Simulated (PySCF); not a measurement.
# C2H5BrOSi: core binding energies at several levels of theory, part 3 of 4

PySCF 2.14.0. Atoms count from 0. Earlier steps stand in the parts before.

**8. X-ray photoelectron lines: SCAN, X2C**

The job: settings as JSON, then the geometry in Å.

```
{"job": {"kind": "xps", "basis": "pcX-1"}, "charge": 0, "multiplicity": 1}
O     -0.545153     0.280800    -1.028738
C     -0.526152    -0.679181    -1.756732
C      0.731950    -1.203220    -2.379490
Si     2.213047    -0.137339    -1.888547
Br     3.998395    -1.061554    -2.868622
H     -1.471886    -1.228087    -1.997585
H      0.618919    -1.243629    -3.477621
H      0.886688    -2.253135    -2.071797
H      2.083886     1.251331    -2.401823
H      2.448681    -0.160249    -0.422031
```

With the program's defaults for keys left out, this is: delta-SCF UKS SCAN, pcX-1 on the ionised atom, pcseg-1 elsewhere, spin-free X2C.

Standard output:

```text
ground state, core basis on atom 0 (O), 122 functions
  cycle   1  E = -3043.00016705  |g| = 8.19e-01
  cycle   2  E = -3042.30573500  |g| = 1.98e+00
  cycle   3  E = -3043.11545337  |g| = 2.62e-01
  cycle   4  E = -3043.12996057  |g| = 9.10e-02
  cycle   5  E = -3043.13218659  |g| = 1.89e-02
  cycle   6  E = -3043.13225660  |g| = 7.73e-03
  cycle   7  E = -3043.13227311  |g| = 2.43e-03
  cycle   8  E = -3043.13228028  |g| = 4.75e-04
  E(ground) = -3043.31363012 Eh
hole in O 1s of atom 0
  cycle   1  E = -3022.51789483  |g| = 2.21e+00
  cycle   2  E = -3020.74126574  |g| = 2.39e+00
  cycle   3  E = -3022.79408329  |g| = 8.89e-01
  cycle   4  E = -3023.28723913  |g| = 3.73e-01
  cycle   5  E = -3023.32616466  |g| = 1.39e-01
  cycle   6  E = -3023.27344122  |g| = 2.54e-01
  cycle   7  E = -3023.33424140  |g| = 2.18e-02
  cycle   8  E = -3023.33409547  |g| = 2.02e-02
  cycle   9  E = -3023.33453373  |g| = 4.44e-03
  cycle  10  E = -3023.33454478  |g| = 2.31e-03
  cycle  11  E = -3023.33454902  |g| = 2.91e-04
  E(ion) = -3023.51776695 Eh   <S^2> = 0.7790   hole on atom = 1.000   binding energy = 538.673 eV
ground state, core basis on atom 1 (C), 122 functions
  cycle   1  E = -3043.12879013  |g| = 3.16e-02
  cycle   2  E = -3043.12853592  |g| = 4.47e-02
  cycle   3  E = -3043.12890992  |g| = 1.77e-02
  cycle   4  E = -3043.12896763  |g| = 4.90e-03
  cycle   5  E = -3043.12897075  |g| = 6.16e-04
  cycle   6  E = -3043.12897165  |g| = 1.14e-04
  E(ground) = -3043.31301223 Eh
hole in C 1s of atom 1
  cycle   1  E = -3031.77357526  |g| = 1.49e+00
  cycle   2  E = -3028.61630165  |g| = 2.61e+00
  cycle   3  E = -3031.97216599  |g| = 7.47e-01
  cycle   4  E = -3030.99586993  |g| = 1.13e+00
  cycle   5  E = -3032.24588009  |g| = 3.27e-01
  cycle   6  E = -3032.30067114  |g| = 1.78e-01
  cycle   7  E = -3032.11199874  |g| = 4.55e-01
  cycle   8  E = -3032.31841003  |g| = 6.93e-02
  cycle   9  E = -3032.12181690  |g| = 4.32e-01
  cycle  10  E = -3032.12967339  |g| = 4.21e-01
  cycle  11  E = -3032.14263935  |g| = 4.04e-01
  cycle  12  E = -3032.13235563  |g| = 4.19e-01
  cycle  13  E = -3032.12038771  |g| = 4.35e-01
  cycle  14  E = -3032.11804978  |g| = 4.39e-01
  cycle  15  E = -3032.12125837  |g| = 4.35e-01
  cycle  16  E = -3032.30319017  |g| = 1.57e-01
  cycle  17  E = -3032.13909852  |g| = 4.11e-01
  cycle  18  E = -3032.13845052  |g| = 4.11e-01
  cycle  19  E = -3032.16111553  |g| = 3.88e-01
  cycle  20  E = -3032.16759474  |g| = 3.82e-01
  cycle  21  E = -3032.31312733  |g| = 1.11e-01
  cycle  22  E = -3032.31957006  |g| = 6.64e-02
  cycle  23  E = -3032.31183970  |g| = 1.21e-01
  cycle  24  E = -3032.29964198  |g| = 1.70e-01
  cycle  25  E = -3032.30428633  |g| = 1.53e-01
  cycle  26  E = -3032.32304304  |g| = 3.75e-02
  cycle  27  E = -3032.29460131  |g| = 1.86e-01
  cycle  28  E = -3032.29236509  |g| = 1.93e-01
  cycle  29  E = -3032.28392440  |g| = 2.16e-01
  cycle  30  E = -3032.32014837  |g| = 6.81e-02
  cycle  31  E = -3032.29911523  |g| = 1.71e-01
  cycle  32  E = -3032.29980961  |g| = 1.68e-01
  cycle  33  E = -3032.32393766  |g| = 1.78e-02
  cycle  34  E = -3032.32419899  |g| = 4.05e-03
  cycle  35  E = -3032.32382911  |g| = 2.05e-02
  cycle  36  E = -3032.32416136  |g| = 7.56e-03
  cycle  37  E = -3032.32420784  |g| = 2.52e-03
  cycle  38  E = -3032.32421028  |g| = 1.92e-03
  cycle  39  E = -3032.32421125  |g| = 1.69e-03
  cycle  40  E = -3032.32421351  |g| = 1.07e-04
  E(ion) = -3032.50651139 Eh   <S^2> = 1.0190   hole on atom = 1.000   binding energy = 294.060 eV
ground state, core basis on atom 2 (C), 122 functions
  cycle   1  E = -3043.12915855  |g| = 5.02e-02
  cycle   2  E = -3043.12833447  |g| = 7.88e-02
  cycle   3  E = -3043.12958728  |g| = 2.29e-02
  cycle   4  E = -3043.12968604  |g| = 5.28e-03
  cycle   5  E = -3043.12969318  |g| = 1.43e-03
  cycle   6  E = -3043.12969728  |g| = 2.19e-04
  E(ground) = -3043.31377294 Eh
hole in C 1s of atom 2
  cycle   1  E = -3031.86165200  |g| = 1.51e+00
  cycle   2  E = -3030.75749190  |g| = 2.08e+00
  cycle   3  E = -3032.23740174  |g| = 6.80e-01
  cycle   4  E = -3032.29267909  |g| = 5.91e-01
  cycle   5  E = -3032.42961099  |g| = 8.53e-02
  cycle   6  E = -3032.43247658  |g| = 3.75e-02
  cycle   7  E = -3032.43341484  |g| = 5.68e-03
  cycle   8  E = -3032.43344197  |g| = 2.45e-03
  cycle   9  E = -3032.43344354  |g| = 8.14e-04
  cycle  10  E = -3032.43344594  |g| = 4.35e-04
  E(ion) = -3032.61582914 Eh   <S^2> = 0.7676   hole on atom = 1.000   binding energy = 291.106 eV
ground state, core basis on atom 3 (Si), 134 functions
  cycle   1  E = -3043.22678555  |g| = 1.84e-01
  cycle   2  E = -3043.22657978  |g| = 5.31e-02
  cycle   3  E = -3043.22624503  |g| = 6.08e-02
  cycle   4  E = -3043.22707771  |g| = 2.27e-02
  cycle   5  E = -3043.22717252  |g| = 6.24e-03
  cycle   6  E = -3043.22717695  |g| = 3.63e-04
  E(ground) = -3043.36880236 Eh
hole in Si 1s of atom 3
  cycle   1  E = -2974.25975911  |g| = 4.35e+00
  cycle   2  E = -2973.89445126  |g| = 2.31e+00
  cycle   3  E = -2974.48396756  |g| = 1.16e+00
  cycle   4  E = -2975.19817281  |g| = 5.27e-01
  cycle   5  E = -2975.25683956  |g| = 3.76e-01
  cycle   6  E = -2975.31772113  |g| = 6.90e-02
  cycle   7  E = -2975.32035753  |g| = 2.61e-02
  cycle   8  E = -2975.32078299  |g| = 7.57e-03
  cycle   9  E = -2975.32081064  |g| = 2.22e-03
  cycle  10  E = -2975.32081389  |g| = 7.19e-04
  cycle  11  E = -2975.32081485  |g| = 1.92e-04
  E(ion) = -2975.46854600 Eh   <S^2> = 0.7525   hole on atom = 1.000   binding energy = 1847.660 eV
hole in Si 2p of atom 3
  cycle   1  E = -3038.91589359  |g| = 1.23e+00
  cycle   2  E = -3038.52470067  |g| = 1.28e+00
  cycle   3  E = -3039.12437933  |g| = 4.34e-01
  cycle   4  E = -3039.22584357  |g| = 1.96e-01
  cycle   5  E = -3039.23292861  |g| = 1.41e-01
  cycle   6  E = -3039.24187793  |g| = 1.82e-02
  cycle   7  E = -3039.24208277  |g| = 5.24e-03
  cycle   8  E = -3039.24209700  |g| = 2.04e-03
  cycle   9  E = -3039.24209862  |g| = 6.35e-04
  cycle  10  E = -3039.24209787  |g| = 2.20e-04
  E(ion) = -3039.39308663 Eh   <S^2> = 0.7522   hole on atom = 1.002   binding energy = 108.185 eV
  2p3/2 = 107.903 eV   2p1/2 = 108.529 eV
```

Run time: 29 s. Hardware: 1 thread of Arm Neoverse V1, shared host; peak memory 0.46 GiB.

Binding energies by hole, beside the orbital energy of the ground state; the difference holds orbital relaxation and, for a density functional, its self-interaction error:

```tsv
hole	stands for	environment	ΔSCF (eV; 2p as the shell's mean)	−ε (eV)	⟨S²⟩
O1s on O0	O0	aldehyde oxygen	538.67	516.9	0.779
C1s on C1	C1	aldehyde carbonyl carbon	294.06 (doubtful)	276.6	1.019
C1s on C2	C2	sp3 CH2 bonded to Si, α to a carbonyl	291.11	274.2	0.768
Si1s on Si3	Si3	silicon bonded to C, Br, 2 H	1847.66	1794.5	0.752
Si2p on Si3	Si3	silicon bonded to C, Br, 2 H	108.11	97.3	0.752
```

Doubtful: the ion did not converge, its hole moved, or its ⟨S²⟩ is well above 0.75.

With the spin-orbit splitting: Si3 2p3/2 107.90, 2p1/2 108.53 eV. The table gives each 2p level as the mean over the whole 2p shell (two parts 2p3/2, one part 2p1/2), which differs a little from the single hole in the log.

**9. X-ray photoelectron lines: SCAN, X2C**

Settings changed since step 8:

```diff
@@ -1,2 +1,2 @@
-{"job": {"kind": "xps", "basis": "pcX-1"}, "charge": 0, "multiplicity": 1}
+{"job": {"kind": "xps", "basis": "def2-TZVP"}, "charge": 0, "multiplicity": 1}
 O     -0.545153     0.280800    -1.028738
```

Level: delta-SCF UKS SCAN, def2-TZVP on the ionised atom, pcseg-1 elsewhere, spin-free X2C.

Standard output:

```text
ground state, core basis on atom 0 (O), 129 functions
  cycle   1  E = -3043.03630825  |g| = 8.28e-01
  cycle   2  E = -3042.27978316  |g| = 2.04e+00
  cycle   3  E = -3043.15675857  |g| = 2.61e-01
  cycle   4  E = -3043.17098923  |g| = 9.67e-02
  cycle   5  E = -3043.17355342  |g| = 1.83e-02
  cycle   6  E = -3043.17362629  |g| = 7.02e-03
  cycle   7  E = -3043.17363813  |g| = 2.39e-03
  cycle   8  E = -3043.17363897  |g| = 4.99e-04
  E(ground) = -3043.35587923 Eh
hole in O 1s of atom 0
  cycle   1  E = -3022.55363807  |g| = 2.13e+00
  cycle   2  E = -3020.79545784  |g| = 2.20e+00
  cycle   3  E = -3022.75519994  |g| = 9.37e-01
  cycle   4  E = -3023.30348207  |g| = 3.83e-01
  cycle   5  E = -3023.34481279  |g| = 1.53e-01
  cycle   6  E = -3023.22532418  |g| = 3.73e-01
  cycle   7  E = -3023.35527927  |g| = 2.50e-02
  cycle   8  E = -3023.35521585  |g| = 2.12e-02
  cycle   9  E = -3023.35567486  |g| = 3.96e-03
  cycle  10  E = -3023.35568500  |g| = 2.41e-03
  cycle  11  E = -3023.35569139  |g| = 4.18e-04
  E(ion) = -3023.53947368 Eh   <S^2> = 0.7777   hole on atom = 1.000   binding energy = 539.232 eV
ground state, core basis on atom 1 (C), 129 functions
  cycle   1  E = -3043.15232401  |g| = 6.11e-02
  cycle   2  E = -3043.14844482  |g| = 1.53e-01
  cycle   3  E = -3043.15300974  |g| = 9.26e-03
  cycle   4  E = -3043.15302845  |g| = 1.99e-03
  cycle   5  E = -3043.15302893  |g| = 5.63e-04
  cycle   6  E = -3043.15302762  |g| = 1.68e-04
  E(ground) = -3043.33757721 Eh
hole in C 1s of atom 1
  cycle   1  E = -3031.79739621  |g| = 1.46e+00
  cycle   2  E = -3028.63806469  |g| = 2.49e+00
  cycle   3  E = -3031.97354216  |g| = 7.46e-01
  cycle   4  E = -3031.71933463  |g| = 9.55e-01
  cycle   5  E = -3032.28567988  |g| = 2.63e-01
  cycle   6  E = -3032.32079227  |g| = 1.23e-01
  cycle   7  E = -3032.10132605  |g| = 4.69e-01
  cycle   8  E = -3032.30563085  |g| = 1.82e-01
  cycle   9  E = -3032.32838402  |g| = 8.01e-02
  cycle  10  E = -3032.13388892  |g| = 4.28e-01
  cycle  11  E = -3032.13662394  |g| = 4.25e-01
  cycle  12  E = -3032.13712461  |g| = 4.23e-01
  cycle  13  E = -3032.13670692  |g| = 4.24e-01
  cycle  14  E = -3032.15896410  |g| = 4.05e-01
  cycle  15  E = -3032.13369699  |g| = 4.29e-01
  cycle  16  E = -3032.14020344  |g| = 4.21e-01
  cycle  17  E = -3032.16789183  |g| = 4.03e-01
  cycle  18  E = -3032.13540451  |g| = 4.29e-01
  cycle  19  E = -3032.14474956  |g| = 4.21e-01
  cycle  20  E = -3031.05319187  |g| = 1.30e+00
  cycle  21  E = -3032.20915780  |g| = 4.25e-01
  cycle  22  E = -3032.28174082  |g| = 2.66e-01
  cycle  23  E = -3032.30632425  |g| = 1.85e-01
  cycle  24  E = -3032.14401351  |g| = 4.18e-01
  cycle  25  E = -3032.14180502  |g| = 4.21e-01
  cycle  26  E = -3032.16910660  |g| = 3.98e-01
  cycle  27  E = -3032.15994222  |g| = 4.05e-01
  cycle  28  E = -3032.17218039  |g| = 3.95e-01
  cycle  29  E = -3032.33160089  |g| = 5.42e-02
  cycle  30  E = -3032.13128938  |g| = 4.31e-01
  cycle  31  E = -3032.12974892  |g| = 4.32e-01
  cycle  32  E = -3032.13477515  |g| = 4.25e-01
  cycle  33  E = -3032.13580389  |g| = 4.26e-01
  cycle  34  E = -3032.19044468  |g| = 3.78e-01
  cycle  35  E = -3032.26028663  |g| = 2.88e-01
  cycle  36  E = -3032.21377370  |g| = 3.53e-01
  cycle  37  E = -3032.29745870  |g| = 2.07e-01
  cycle  38  E = -3032.33439656  |g| = 2.06e-02
  cycle  39  E = -3032.30057763  |g| = 1.99e-01
  cycle  40  E = -3032.33450045  |g| = 1.81e-02
  cycle  41  E = -3032.33419194  |g| = 2.53e-02
  cycle  42  E = -3032.33474197  |g| = 7.17e-03
  cycle  43  E = -3032.33461458  |g| = 1.33e-02
  cycle  44  E = -3032.33476120  |g| = 4.97e-03
  cycle  45  E = -3032.33477902  |g| = 2.78e-03
  cycle  46  E = -3032.33478495  |g| = 1.73e-03
  cycle  47  E = -3032.33478124  |g| = 2.56e-03
  cycle  48  E = -3032.33478374  |g| = 1.66e-03
  cycle  49  E = -3032.33478658  |g| = 2.37e-04
  E(ion) = -3032.51711799 Eh   <S^2> = 1.0028   hole on atom = 1.000   binding energy = 294.440 eV
ground state, core basis on atom 2 (C), 129 functions
  cycle   1  E = -3043.14904806  |g| = 2.73e-02
  cycle   2  E = -3043.14872754  |g| = 4.81e-02
  cycle   3  E = -3043.14916607  |g| = 1.27e-02
  cycle   4  E = -3043.14920007  |g| = 3.01e-03
  cycle   5  E = -3043.14920559  |g| = 5.05e-04
  cycle   6  E = -3043.14920278  |g| = 2.05e-04
  E(ground) = -3043.33365680 Eh
hole in C 1s of atom 2
  cycle   1  E = -3031.87987642  |g| = 1.47e+00
  cycle   2  E = -3030.78090021  |g| = 1.97e+00
  cycle   3  E = -3032.21287831  |g| = 7.20e-01
  cycle   4  E = -3032.30948332  |g| = 5.64e-01
  cycle   5  E = -3032.43417713  |g| = 8.69e-02
  cycle   6  E = -3032.43730513  |g| = 3.91e-02
  cycle   7  E = -3032.43830781  |g| = 5.95e-03
  cycle   8  E = -3032.43833260  |g| = 2.61e-03
  cycle   9  E = -3032.43833947  |g| = 8.32e-04
  cycle  10  E = -3032.43833971  |g| = 4.93e-04
  E(ion) = -3032.62076392 Eh   <S^2> = 0.7666   hole on atom = 1.000   binding energy = 291.513 eV
ground state, core basis on atom 3 (Si), 131 functions
  cycle   1  E = -3043.17738732  |g| = 4.48e-02
  cycle   2  E = -3043.17724720  |g| = 4.17e-02
  cycle   3  E = -3043.17761092  |g| = 1.23e-02
  cycle   4  E = -3043.17763895  |g| = 5.25e-03
  cycle   5  E = -3043.17764974  |g| = 1.03e-03
  cycle   6  E = -3043.17764576  |g| = 3.11e-04
  E(ground) = -3043.32015683 Eh
hole in Si 1s of atom 3
  cycle   1  E = -2974.19239250  |g| = 2.95e+00
  cycle   2  E = -2973.47250355  |g| = 2.08e+00
  cycle   3  E = -2974.28717482  |g| = 1.17e+00
  cycle   4  E = -2975.05719938  |g| = 4.17e-01
  cycle   5  E = -2975.07258194  |g| = 3.62e-01
  cycle   6  E = -2975.13057952  |g| = 6.10e-02
  cycle   7  E = -2975.13288846  |g| = 1.78e-02
  cycle   8  E = -2975.13306818  |g| = 6.44e-03
  cycle   9  E = -2975.13308974  |g| = 2.12e-03
  cycle  10  E = -2975.13309171  |g| = 6.11e-04
  cycle  11  E = -2975.13309255  |g| = 2.78e-04
  E(ion) = -2975.28143934 Eh   <S^2> = 0.7524   hole on atom = 1.000   binding energy = 1851.428 eV
hole in Si 2p of atom 3
  cycle   1  E = -3038.86722104  |g| = 1.19e+00
  cycle   2  E = -3038.33609914  |g| = 1.32e+00
  cycle   3  E = -3039.03416077  |g| = 5.11e-01
  cycle   4  E = -3039.16636575  |g| = 2.35e-01
  cycle   5  E = -3039.17886398  |g| = 1.49e-01
  cycle   6  E = -3039.18906332  |g| = 2.20e-02
  cycle   7  E = -3039.18937093  |g| = 5.79e-03
  cycle   8  E = -3039.18938805  |g| = 2.11e-03
  cycle   9  E = -3039.18939021  |g| = 8.23e-04
  cycle  10  E = -3039.18939022  |g| = 2.42e-04
  E(ion) = -3039.34216411 Eh   <S^2> = 0.7520   hole on atom = 1.003   binding energy = 108.247 eV
  2p3/2 = 107.974 eV   2p1/2 = 108.590 eV
```

It took 35 s on 1 thread of Arm Neoverse V1, shared host; peak memory 0.41 GiB.

Binding energies by hole, beside the orbital energy of the ground state; the difference holds orbital relaxation and, for a density functional, its self-interaction error:

```tsv
hole	stands for	environment	ΔSCF (eV; 2p as the shell's mean)	−ε (eV)	⟨S²⟩
O1s on O0	O0	aldehyde oxygen	539.23	517.1	0.778
C1s on C1	C1	aldehyde carbonyl carbon	294.44 (doubtful)	276.6	1.003
C1s on C2	C2	sp3 CH2 bonded to Si, α to a carbonyl	291.51	274.3	0.767
Si1s on Si3	Si3	silicon bonded to C, Br, 2 H	1851.43	1795.4	0.752
Si2p on Si3	Si3	silicon bonded to C, Br, 2 H	108.18	97.3	0.752
```

Doubtful: the ion did not converge, its hole moved, or its ⟨S²⟩ is well above 0.75.

With the spin-orbit splitting: Si3 2p3/2 107.97, 2p1/2 108.59 eV. The table gives each 2p level as the mean over the whole 2p shell (two parts 2p3/2, one part 2p1/2), which differs a little from the single hole in the log.

[end of part 3 of 4]
